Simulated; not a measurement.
# Os²⁺ in [Kr] 4d10 4f14 5s2 5p4 5d6 5f2: an all-electron calculation

Wanted: eigenvalues, radial structure and energy terms of the osmium ion Os2+.

Method: Dirac Kohn-Sham, exchange-only B88, spin-unpolarised, spherical densities, point nucleus; open shells fill j = l - 1/2 first. Code: a radial shooting solver on a logarithmic mesh, Libxc functionals.

## 1. The system

| Property | Result |
| --- | --- |
| element | osmium (Z = 76) |
| charge | +2 |
| electrons | 74 |
| configuration | [Kr] 4d10 4f14 5s2 5p4 5d6 5f2 |

In the logs a row gives level, spin channel, occupation and eigenvalue; Etot, Ekin, Encl (electron-nucleus), Eh (Hartree) and Exc are energies, all in hartree; err is the last residual, it the number of iterations.

## 2. The run

The run's settings:

```text
Z 76
configuration [Kr] 4d10 4f14 5s2 5p4 5d6 5f2
relativity Dirac
functional b88,
spin unpolarised
j_filling energy
nucleus point
c 137.035999084
```

The run is started by

```console
$ python run_ks.py task.json out
```

This one command runs every case of the session in turn.

Output:

```text
1s1/2   1   2.0000       -2712.65204692
2s1/2   1   2.0000        -473.17955488
2p1/2   1   2.0000        -453.05086594
2p3/2   1   4.0000        -396.75007531
3s1/2   1   2.0000        -111.10187844
3p1/2   1   2.0000        -102.10854536
3p3/2   1   4.0000         -89.83102290
3d3/2   1   4.0000         -74.78510487
3d5/2   1   6.0000         -72.12577201
4s1/2   1   2.0000         -24.47041447
4p1/2   1   2.0000         -20.69860443
4p3/2   1   4.0000         -17.81345190
4d3/2   1   4.0000         -11.62916008
4d5/2   1   6.0000         -11.09466077
4f5/2   1   6.0000          -3.26088131
4f7/2   1   8.0000          -3.15708324
5s1/2   1   2.0000          -4.59564148
5p1/2   1   2.0000          -3.41019225
5p3/2   1   2.0000          -2.93379354
5d3/2   1   4.0000          -1.32311416
5d5/2   1   2.0000          -1.26949719
5f5/2   1   2.0000          -0.25547873
5f7/2   1   0.0000          -0.25472075
Etot -17272.944629995334
Ekin 19619.159032532298
Encl -43200.15034228991
Eh 6644.44110259456
Exc -336.39442283227993
err 6.4876538384538445e-09
it 15
```

Run time: 0.25 s. Hardware: 1 thread of Arm Neoverse N1, shared host; peak memory 0.23 GiB.

Residual by iteration: 1.6e+01, 6.8e+00, 9.6e-01, 6.9e-01, 5.0e-02, 5.8e-02, 1.2e-03, 8.5e-04, 2.7e-05, 1.6e-05, 1.0e-05, 2.7e-06, 1.7e-08, 6.5e-09, 6.5e-09.

## 3. Shells

Radial moments (bohr):

| level | occupation | energy (eV) | <r> | outermost maximum (interpolated) | 90 % within | nodes |
| --- | --- | --- | --- | --- | --- | --- |
| 1s1/2 | 2 | -73815 | 0.01773 | 0.0110 | 0.0323 | 0 |
| 2s1/2 | 2 | -12875.9 | 0.07424 | 0.0636 | 0.116 | 1 |
| 2p1/2 | 2 | -12328.1 | 0.06130 | 0.0471 | 0.102 | 0 |
| 2p3/2 | 4 | -10796.1 | 0.06949 | 0.0541 | 0.113 | 0 |
| 3s1/2 | 2 | -3023.2 | 0.1933 | 0.179 | 0.284 | 2 |
| 3p1/2 | 2 | -2778.5 | 0.1835 | 0.167 | 0.276 | 1 |
| 3p3/2 | 4 | -2444.4 | 0.1986 | 0.182 | 0.297 | 1 |
| 3d3/2 | 4 | -2035.0 | 0.1734 | 0.142 | 0.270 | 0 |
| 3d5/2 | 6 | -1962.6 | 0.1781 | 0.146 | 0.276 | 0 |
| 4s1/2 | 2 | -665.87 | 0.4317 | 0.405 | 0.620 | 3 |
| 4p1/2 | 2 | -563.24 | 0.4356 | 0.404 | 0.634 | 2 |
| 4p3/2 | 4 | -484.73 | 0.4692 | 0.434 | 0.682 | 2 |
| 4d3/2 | 4 | -316.45 | 0.4823 | 0.429 | 0.722 | 1 |
| 4d5/2 | 6 | -301.90 | 0.4936 | 0.439 | 0.738 | 1 |
| 5s1/2 | 2 | -125.05 | 0.9945 | 0.910 | 1.42 | 4 |
| 5p1/2 | 2 | -92.796 | 1.077 | 0.966 | 1.56 | 3 |
| 4f5/2 | 6 | -88.733 | 0.5489 | 0.403 | 0.894 | 0 |
| 4f7/2 | 8 | -85.909 | 0.5567 | 0.408 | 0.907 | 0 |
| 5p3/2 | 2 | -79.833 | 1.167 | 1.04 | 1.69 | 3 |
| 5d3/2 | 4 | -36.004 | 1.506 | 1.26 | 2.26 | 2 |
| 5d5/2 | 2 | -34.545 | 1.546 | 1.30 | 2.32 | 2 |
| 5f5/2 | 2 | -6.952 | 4.381 | 3.73 | 6.76 | 1 |
| 5f7/2 | 0 | -6.931 | 4.403 | 3.75 | 6.78 | 1 |

The radial density on a logarithmic grid:

| r (bohr) | 4πr²ρ (e/bohr) |
| --- | --- |
| 0.000663 | 4.744 |
| 0.00107 | 9.904 |
| 0.00172 | 19.67 |
| 0.00278 | 37.19 |
| 0.00449 | 63.71 |
| 0.00719 | 92.94 |
| 0.0116 | 108.7 |
| 0.0188 | 99.81 |
| 0.0301 | 102.6 |
| 0.0487 | 137.3 |
| 0.0787 | 119.2 |
| 0.126 | 120.9 |
| 0.204 | 101.4 |
| 0.329 | 73.61 |
| 0.528 | 61.62 |
| 0.853 | 20.92 |
| 1.38 | 9.492 |
| 2.21 | 2.013 |
| 3.57 | 0.5395 |
| 5.77 | 0.2657 |
| 9.26 | 0.02243 |

Radial Coulomb (F) and exchange (G) integrals, eV:

| integral | shells | value |
| --- | --- | --- |
| F0 | 5f5/2, 5f5/2 | 5.612 |
| F2 | 5f5/2, 5f5/2 | 2.838 |
| F4 | 5f5/2, 5f5/2 | 1.825 |
| F6 | 5f5/2, 5f5/2 | 1.327 |
| F0 | 5f5/2, 5d5/2 | 7.296 |
| F2 | 5f5/2, 5d5/2 | 1.942 |
| F4 | 5f5/2, 5d5/2 | 0.952 |
| G1 | 5f5/2, 5d5/2 | 1.454 |
| G3 | 5f5/2, 5d5/2 | 0.864 |
| G5 | 5f5/2, 5d5/2 | 0.602 |

X-ray form factor f at sin θ/λ (1/Å): 0.05: 72.70, 0.15: 66.94, 0.25: 60.30, 0.4: 50.55, 0.6: 40.37, 1: 26.74, 1.5: 18.04.

## 4. Results

```
                        quantity                   value
                    total energy     -17272.9446 hartree
exchange-correlation share of it                  1.95 %
                            −T/E                  1.1358
          highest occupied level        5f5/2, -6.952 eV
    most extended occupied level  5f5/2, <r> = 4.38 bohr
 radius at density 0.001 e/bohr³               5.22 bohr
    maxima of the radial density                       4
```

5 principal shells are occupied and 4 maxima appear in the radial density; where shells overlap, one shows as a shoulder or not at all. Relativity lifts −T/E to 1.136. This is not the tabulated ground configuration, so its levels and sizes aren't those of the ground state, and no measured value stands beside it.
